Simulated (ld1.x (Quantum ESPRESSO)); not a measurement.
# Pseudopotential generation for antimony: RRKJ, LDA (PZ), part 2 of 2

Task: generate the file, and judge it by its errors in other configurations, its logarithmic derivatives, its ghosts and its cutoff.

ld1.x (Quantum ESPRESSO) 7.5; LDA (PZ), scalar-relativistic. Step numbers count through all parts.

### 3 Configuration tests

Sb.test.in reads:

```
 &input
   title='Sb', zed=51., rel=1, dft='PZ', iswitch=2,
   config='[Kr] 4d10 5s2 5p3'
 /
 &test
   file_pseudo='Sb.UPF', nconf=10,
   configts(1)='4s2 4p6 4d10 5s2 5p3',
   configts(2)='4s2 4p6 4d10 5s2 5p2',
   configts(3)='4s2 4p6 4d10 5s2 5p1',
   configts(4)='4s2 4p6 4d10 5s2 5p0',
   configts(5)='4s2 4p6 4d9 5s2 5p4',
   configts(6)='4s2 4p5 4d10 5s2 5p3',
   configts(7)='4s2 4p6 4d10 5s2 5p3.3',
   configts(8)='4s2 4p6 4d10 5s1 5p4',
   configts(9)='4s2 4p6 4d10 5s2 5p3', lsdts(9)=1,
   configts(10)='4s2 4p6 4d10 5s2 5p2', lsdts(10)=1
 /
```

Started as:

```bash
$ ld1.x < Sb.test.in > Sb.test.out
```

Sb.test.out, the pseudopotential blocks, each with the warnings that came before it:

```text
     Warning: n=2, l=1 expected 0 nodes, found 1
     ---------------------- Testing the pseudopotential ----------------------

     Sb
     scalar relativistic calculation

     atomic number is 51.00   valence charge is 23.00
     dft =PZ   lsd =0 sic =0 latt =0  beta=0.20 tr2=1.0E-14
     mesh =1243 r(mesh) =  98.80758 xmin = -7.00 dx = 0.01250

     n l     nl             e AE (Ry)        e PS (Ry)    De AE-PS (Ry)
     1 0     4S   1( 2.00)      -10.91385      -10.91422        0.00037
     2 1     4P   1( 6.00)       -7.46749       -7.46749       -0.00000
     3 2     4D   1(10.00)       -2.46603       -2.46603        0.00000
     2 0     5S   1( 2.00)       -0.96200       -0.98022        0.01821  !
     3 1     5P   1( 3.00)       -0.36739       -0.39831        0.03092  !

     eps = 2.2E-15  iter = 18

     Etot =  -12951.934048 Ry,   -6475.967024 Ha, -176220.040001 eV
     Etotps =  -498.438528 Ry,    -249.219264 Ha,   -6781.601652 eV

     Ekin =     177.607111 Ry,      88.803555 Ha,    2416.467844 eV
     Encl =    -993.371097 Ry,    -496.685548 Ha,  -13515.502298 eV
     Ehrt =     400.241707 Ry,     200.120854 Ha,    5445.565847 eV
     Ecxc =     -57.157772 Ry,     -28.578886 Ha,    -777.671101 eV
     (Ecc =     -13.296449 Ry,      -6.648225 Ha,    -180.907411 eV)
     Epseu=     -25.758478 Ry,     -12.879239 Ha,    -350.461944 eV

     ---------------------- End of pseudopotential test ----------------------

     ---------------------- Testing the pseudopotential ----------------------

     Sb
     [...]
     n l     nl             e AE (Ry)        e PS (Ry)    De AE-PS (Ry)
     1 0     4S   1( 2.00)      -11.54419      -11.58114        0.03695  !
     2 1     4P   1( 6.00)       -8.09754       -8.13386        0.03632  !
     3 2     4D   1(10.00)       -3.09378       -3.12823        0.03444  !
     2 0     5S   1( 2.00)       -1.54031       -1.59034        0.05003  !
     3 1     5P   1( 2.00)       -0.89919       -0.96816        0.06898  !

     eps = 2.4E-15  iter = 18

     Etot =  -12951.307777 Ry,   -6475.653888 Ha, -176211.519150 eV
     Etotps =  -497.762497 Ry,    -248.881249 Ha,   -6772.403785 eV
     dEtot_ae =       0.626271 Ry
     dEtot_ps =       0.676031 Ry,   Delta E=      -0.049760 Ry

     [...]
     ---------------------- End of pseudopotential test ----------------------

     ---------------------- Testing the pseudopotential ----------------------

     Sb
     [...]
     n l     nl             e AE (Ry)        e PS (Ry)    De AE-PS (Ry)
     1 0     4S   1( 2.00)      -12.27665      -12.35208        0.07543  !
     2 1     4P   1( 6.00)       -8.82924       -8.90365        0.07442  !
     3 2     4D   1(10.00)       -3.82080       -3.89037        0.06956  !
     2 0     5S   1( 2.00)       -2.19172       -2.27643        0.08470  !
     3 1     5P   1( 1.00)       -1.50031       -1.61322        0.11291  !

     eps = 8.3E-15  iter = 13

     Etot =  -12950.113182 Ry,   -6475.056591 Ha, -176195.265860 eV
     Etotps =  -496.477328 Ry,    -248.238664 Ha,   -6754.918163 eV
     dEtot_ae =       1.820866 Ry
     dEtot_ps =       1.961200 Ry,   Delta E=      -0.140334 Ry

     [...]
     ---------------------- End of pseudopotential test ----------------------

     ---------------------- Testing the pseudopotential ----------------------

     Sb
     [...]
     n l     nl             e AE (Ry)        e PS (Ry)    De AE-PS (Ry)
     1 0     4S   1( 2.00)      -13.09085      -13.20973        0.11888  !
     2 1     4P   1( 6.00)       -9.64210       -9.75945        0.11735  !
     3 2     4D   1(10.00)       -4.62625       -4.73453        0.10829  !
     2 0     5S   1( 2.00)       -2.89570       -3.02252        0.12682  !
     3 1     5P   1( 0.00)       -2.15062       -2.31918        0.16856  !

     eps = 8.6E-15  iter = 16

     Etot =  -12948.291508 Ry,   -6474.145754 Ha, -176170.480726 eV
     Etotps =  -494.515833 Ry,    -247.257917 Ha,   -6728.230670 eV
     dEtot_ae =       3.642540 Ry
     dEtot_ps =       3.922695 Ry,   Delta E=      -0.280155 Ry

     [...]
     ---------------------- End of pseudopotential test ----------------------

     ---------------------- Testing the pseudopotential ----------------------

     Sb
     [...]
     n l     nl             e AE (Ry)        e PS (Ry)    De AE-PS (Ry)
     1 0     4S   1( 2.00)      -11.43620      -11.38793       -0.04827  !
     2 1     4P   1( 6.00)       -7.96805       -7.92277       -0.04528  !
     3 2     4D   1( 9.00)       -2.90557       -2.86701       -0.03856  !
     2 0     5S   1( 2.00)       -1.09854       -1.10184        0.00330
     3 1     5P   1( 4.00)       -0.44501       -0.47479        0.02977  !

     eps = 6.7E-16  iter = 20

     Etot =  -12949.655271 Ry,   -6474.827636 Ha, -176189.035667 eV
     Etotps =  -496.207703 Ry,    -248.103852 Ha,   -6751.249733 eV
     dEtot_ae =       2.278777 Ry
     dEtot_ps =       2.230825 Ry,   Delta E=       0.047952 Ry

     [...]
     ---------------------- End of pseudopotential test ----------------------

     ---------------------- Testing the pseudopotential ----------------------

     Sb
     [...]
     n l     nl             e AE (Ry)        e PS (Ry)    De AE-PS (Ry)
     1 0     4S   1( 2.00)      -12.18340      -12.16614       -0.01725  !
     2 1     4P   1( 5.00)       -8.70643       -8.69456       -0.01187  !
     3 2     4D   1(10.00)       -3.62264       -3.61041       -0.01224  !
     2 0     5S   1( 2.00)       -1.71081       -1.74021        0.02940  !
     3 1     5P   1( 3.00)       -1.01088       -1.07738        0.06650  !

     eps = 7.9E-16  iter = 22

     Etot =  -12943.865423 Ry,   -6471.932711 Ha, -176110.260765 eV
     Etotps =  -490.369121 Ry,    -245.184561 Ha,   -6671.811781 eV
     dEtot_ae =       8.068625 Ry
     dEtot_ps =       8.069407 Ry,   Delta E=      -0.000782 Ry

     [...]
     ---------------------- End of pseudopotential test ----------------------

     ---------------------- Testing the pseudopotential ----------------------

     Sb
     [...]
     n l     nl             e AE (Ry)        e PS (Ry)    De AE-PS (Ry)
     1 0     4S   1( 2.00)      -10.75016      -10.73952       -0.01064  !
     2 1     4P   1( 6.00)       -7.30382       -7.29286       -0.01096  !
     3 2     4D   1(10.00)       -2.30263       -2.29204       -0.01059  !
     2 0     5S   1( 2.00)       -0.80796       -0.81667        0.00871  !
     3 1     5P   1( 3.30)       -0.22600       -0.24618        0.02018  !

     eps = 3.8E-15  iter = 14

     Etot =  -12952.022783 Ry,   -6476.011392 Ha, -176221.247310 eV
     Etotps =  -498.534941 Ry,    -249.267470 Ha,   -6782.913413 eV
     dEtot_ae =      -0.088736 Ry
     dEtot_ps =      -0.096413 Ry,   Delta E=       0.007677 Ry

     [...]
     ---------------------- End of pseudopotential test ----------------------

     ---------------------- Testing the pseudopotential ----------------------

     Sb
     [...]
     n l     nl             e AE (Ry)        e PS (Ry)    De AE-PS (Ry)
     1 0     4S   1( 2.00)      -11.02038      -11.00029       -0.02009  !
     2 1     4P   1( 6.00)       -7.57335       -7.55338       -0.01997  !
     3 2     4D   1(10.00)       -2.56776       -2.55085       -0.01691  !
     2 0     5S   1( 1.00)       -1.02109       -1.03188        0.01078  !
     3 1     5P   1( 4.00)       -0.40912       -0.43564        0.02652  !

     eps = 5.9E-15  iter = 19

     Etot =  -12951.330682 Ry,   -6475.665341 Ha, -176211.830795 eV
     Etotps =  -497.849353 Ry,    -248.924676 Ha,   -6773.585518 eV
     dEtot_ae =       0.603366 Ry
     dEtot_ps =       0.589175 Ry,   Delta E=       0.014191 Ry

     [...]
     ---------------------- End of pseudopotential test ----------------------

     ---------------------- Testing the pseudopotential ----------------------

     Sb
     [...]
     n l     nl             e AE (Ry)        e PS (Ry)    De AE-PS (Ry)
     1 0     4S   1( 1.00)      -10.90171      -10.90967        0.00797  !
     2 1     4P   1( 3.00)       -7.45610       -7.46375        0.00765  !
     3 2     4D   1( 5.00)       -2.45980       -2.46563        0.00583  !
     2 0     5S   1( 1.00)       -0.99735       -1.00871        0.01136  !
     3 1     5P   1( 3.00)       -0.40429       -0.42636        0.02207  !
     1 0     4S   2( 1.00)      -10.89232      -10.89683        0.00451
     2 1     4P   2( 3.00)       -7.44539       -7.44935        0.00396
     3 2     4D   2( 5.00)       -2.43884       -2.44468        0.00585  !
     2 0     5S   2( 1.00)       -0.88786       -0.93044        0.04258  !
     3 1     5P   2( 0.00)       -0.29253       -0.35174        0.05921  !

     eps = 5.2E-15  iter = 18

     Etot =  -12952.014311 Ry,   -6476.007156 Ha, -176221.132047 eV
     Etotps =  -498.494197 Ry,    -249.247098 Ha,   -6782.359062 eV
     dEtot_ae =      -0.080264 Ry
     dEtot_ps =      -0.055669 Ry,   Delta E=      -0.024595 Ry

     [...]
     ---------------------- End of pseudopotential test ----------------------

     ---------------------- Testing the pseudopotential ----------------------

     Sb
     [...]
     n l     nl             e AE (Ry)        e PS (Ry)    De AE-PS (Ry)
     1 0     4S   1( 1.00)      -11.54140      -11.58194        0.04055  !
     2 1     4P   1( 3.00)       -8.09534       -8.13531        0.03997  !
     3 2     4D   1( 5.00)       -3.09565       -3.13221        0.03656  !
     2 0     5S   1( 1.00)       -1.57409       -1.61567        0.04158  !
     3 1     5P   1( 2.00)       -0.93426       -0.99290        0.05865  !
     1 0     4S   2( 1.00)      -11.53380      -11.57165        0.03786  !
     2 1     4P   2( 3.00)       -8.08665       -8.12374        0.03709  !
     3 2     4D   2( 5.00)       -3.07879       -3.11561        0.03682  !
     2 0     5S   2( 1.00)       -1.48844       -1.55606        0.06762  !
     3 1     5P   2( 0.00)       -0.84484       -0.93532        0.09048  !

     eps = 8.8E-15  iter = 15

     Etot =  -12951.351223 Ry,   -6475.675612 Ha, -176212.110275 eV
     Etotps =  -497.791196 Ry,    -248.895598 Ha,   -6772.794254 eV
     dEtot_ae =       0.582824 Ry
     dEtot_ps =       0.647332 Ry,   Delta E=      -0.064508 Ry

     [...]
     ---------------------- End of pseudopotential test ----------------------
```

Energies count from the reference configuration 4s2 4p6 4d10 5s2 5p3; the error is all-electron less pseudo. Spin-polarised rows fill open shells by Hund's rule and count from the unpolarised reference.

```tsv
valence configuration	charge	ΔE all-electron (eV)	error AE − PS (meV)
4s2 4p6 4d10 5s2 5p2	+1	8.521	-677
4s2 4p6 4d10 5s2 5p1	+2	24.774	-1909
4s2 4p6 4d10 5s2 5p0	+3	49.559	-3812
4s2 4p6 4d9 5s2 5p4	0	31.004	+652
4s2 4p5 4d10 5s2 5p3	+1	109.779	-11
4s2 4p6 4d10 5s2 5p3.3	-0.3	-1.207	+104
4s2 4p6 4d10 5s1 5p4	0	8.209	+193
4s2 4p6 4d10 5s2 5p3 (spin-polarised)	0	-1.092	-335
4s2 4p6 4d10 5s2 5p2 (spin-polarised)	+1	7.930	-878
```

### 4 Does it scatter like the atom?

Taken from the files of the generation run. The phase is arctan(r·u′/u) with u = r·R, unwrapped, with energies in Ry. A pole is an energy at which the radial function vanishes at the test radius. The pseudo phase is shifted by a multiple of π to meet the all-electron one at the reference energy. Levels narrower than the energy grid can be missing from the poles. The last column is the largest difference on the grid between −1 and +1 Ry.

```tsv
channel	radius (bohr)	reference (Ry)	poles AE	poles PS	window around the reference with phases within 0.05 rad (Ry)	largest difference near zero (rad)
s	1.65	-10.91	-10.70	-10.70	below -0.7	0.086
p	1.65	-7.47	-7.07	-7.07	below -0.5	0.236
d	1.65	-2.47	-1.47	-1.48	below 4.9	0.002
```

Phases (rad) along the scan:

```
E (Ry)    p AE    p PS    s AE    s PS
-13.00   1.372   1.372   1.343   1.343
-12.04   1.358   1.358   1.287   1.286
-11.08   1.339   1.339  -0.560  -0.565
-10.12   1.310   1.309  -1.696  -1.696
 -9.16   1.250   1.249  -1.752  -1.753
 -8.20   0.968   0.966  -1.784  -1.784
 -7.24  -1.501  -1.501  -1.811  -1.812
 -6.28  -1.700  -1.701  -1.841  -1.842
 -5.32  -1.763  -1.764  -1.878  -1.879
 -4.36  -1.807  -1.810  -1.927  -1.929
 -3.40  -1.851  -1.856  -1.996  -2.000
 -2.44  -1.903  -1.913  -2.107  -2.116
 -1.48  -1.975  -1.995  -2.308  -2.329
 -0.52  -2.084  -2.132  -2.722  -2.779
  0.44  -2.278  -2.412  -3.448  -3.534
  1.40  -2.671  -3.066  -4.030  -4.085
  2.36  -3.378  -3.905  -4.313  -4.346
  3.32  -3.982  -4.318  -4.459  -4.482
  4.28  -4.282  -4.507  -4.546  -4.565
```

### 5 Cutoff and ghost test in a Bessel basis

A separate test, outside the generator: the pseudo-atom's Hamiltonian at the reference potential is diagonalised in spherical Bessel functions j_l(qr) that vanish at 20 bohr, with q² up to the cutoff.

All-electron valence levels (Ry): 4p -7.4675, 5p -0.3674, 4d -2.4660, 4s -10.9139, 5s -0.9620. The lowest levels of each channel (Ry) by cutoff; the last column sums, over occupied levels, occupation times the distance from the level at 400 Ry. A positive value at high cutoff is not a bound level.

```
cutoff (Ry)     p #1     p #2     d #1      s #1     s #2    f #1  Σ f·Δε (mRy)
          8  -3.5328  -0.0910  -0.0945   -8.6131  -0.6127  0.1109       53585.3
         15  -5.9210  -0.2191  -0.5266   -8.9107  -0.7216  0.1109       33737.4
         25  -7.1379  -0.3247  -1.2665   -9.2023  -0.7387  0.1109       18103.1
         40  -7.4473  -0.3748  -2.0464  -10.1826  -0.8526  0.1109        6108.6
         55  -7.4672  -0.3864  -2.3371  -10.6773  -0.9327  0.1109        1898.4
         90  -7.4675  -0.3949  -2.4565  -10.8290  -0.9701  0.1109         298.3
        120  -7.4675  -0.3965  -2.4588  -10.8510  -0.9714  0.1109         224.6
        180  -7.4675  -0.3974  -2.4633  -10.9080  -0.9790  0.1109          47.4
        260  -7.4675  -0.3982  -2.4661  -10.9117  -0.9799  0.1109           7.3
        400  -7.4675  -0.3983  -2.4663  -10.9141  -0.9802  0.1109           0.0
```

The sum stays within 10 mRy from 260 Ry and within 1 mRy only somewhere over 300 Ry. The sum leaves out empty levels, which can need more. Ghost test: no level below the all-electron spectrum of its channel (p, d, s, f tested).

### 6 Summary of results

What follows sums up all 2 parts.

| quantity | value |
| --- | --- |
| cutoffs for 10 and 1 mRy, occupied levels | 260 Ry and over 300 Ry |
| bound ghosts | none found |
| largest miss of a reference level | 421 meV (5p) |
| largest test error (AE − PS), unpolarised tests | -3812 meV, for 4s2 4p6 4d10 5s2 5p0 |
| largest phase difference near zero energy, channels read | 0.236 rad |

What this shows: Already in the reference configuration the 5p level is off by 421 meV; it has no partial wave or projector of its own. By total energies transferability is poor: the largest error is 3812 meV on 49.6 eV, for 4s2 4p6 4d10 5s2 5p0. That test lies far up in energy; among those under 40 eV, nearer to bonding, the largest error is 1909 meV. The potential is very hard: the looser tolerance needs 260 Ry. The tighter tolerance needs over 300 Ry, and converged work needs a cutoff nearer that. The slowest occupied level is 4s: taken alone it needs over 300 Ry to come within 1 mRy, against 230 Ry for 4d. No bound ghost shows below the valence levels. Near zero energy the largest phase difference among the channels read is 0.24 rad, in the p channel. All of this concerns the isolated atom, not yet a solid.

The calculation behind this took 1.9 s of wall time on one thread (processor not recorded).
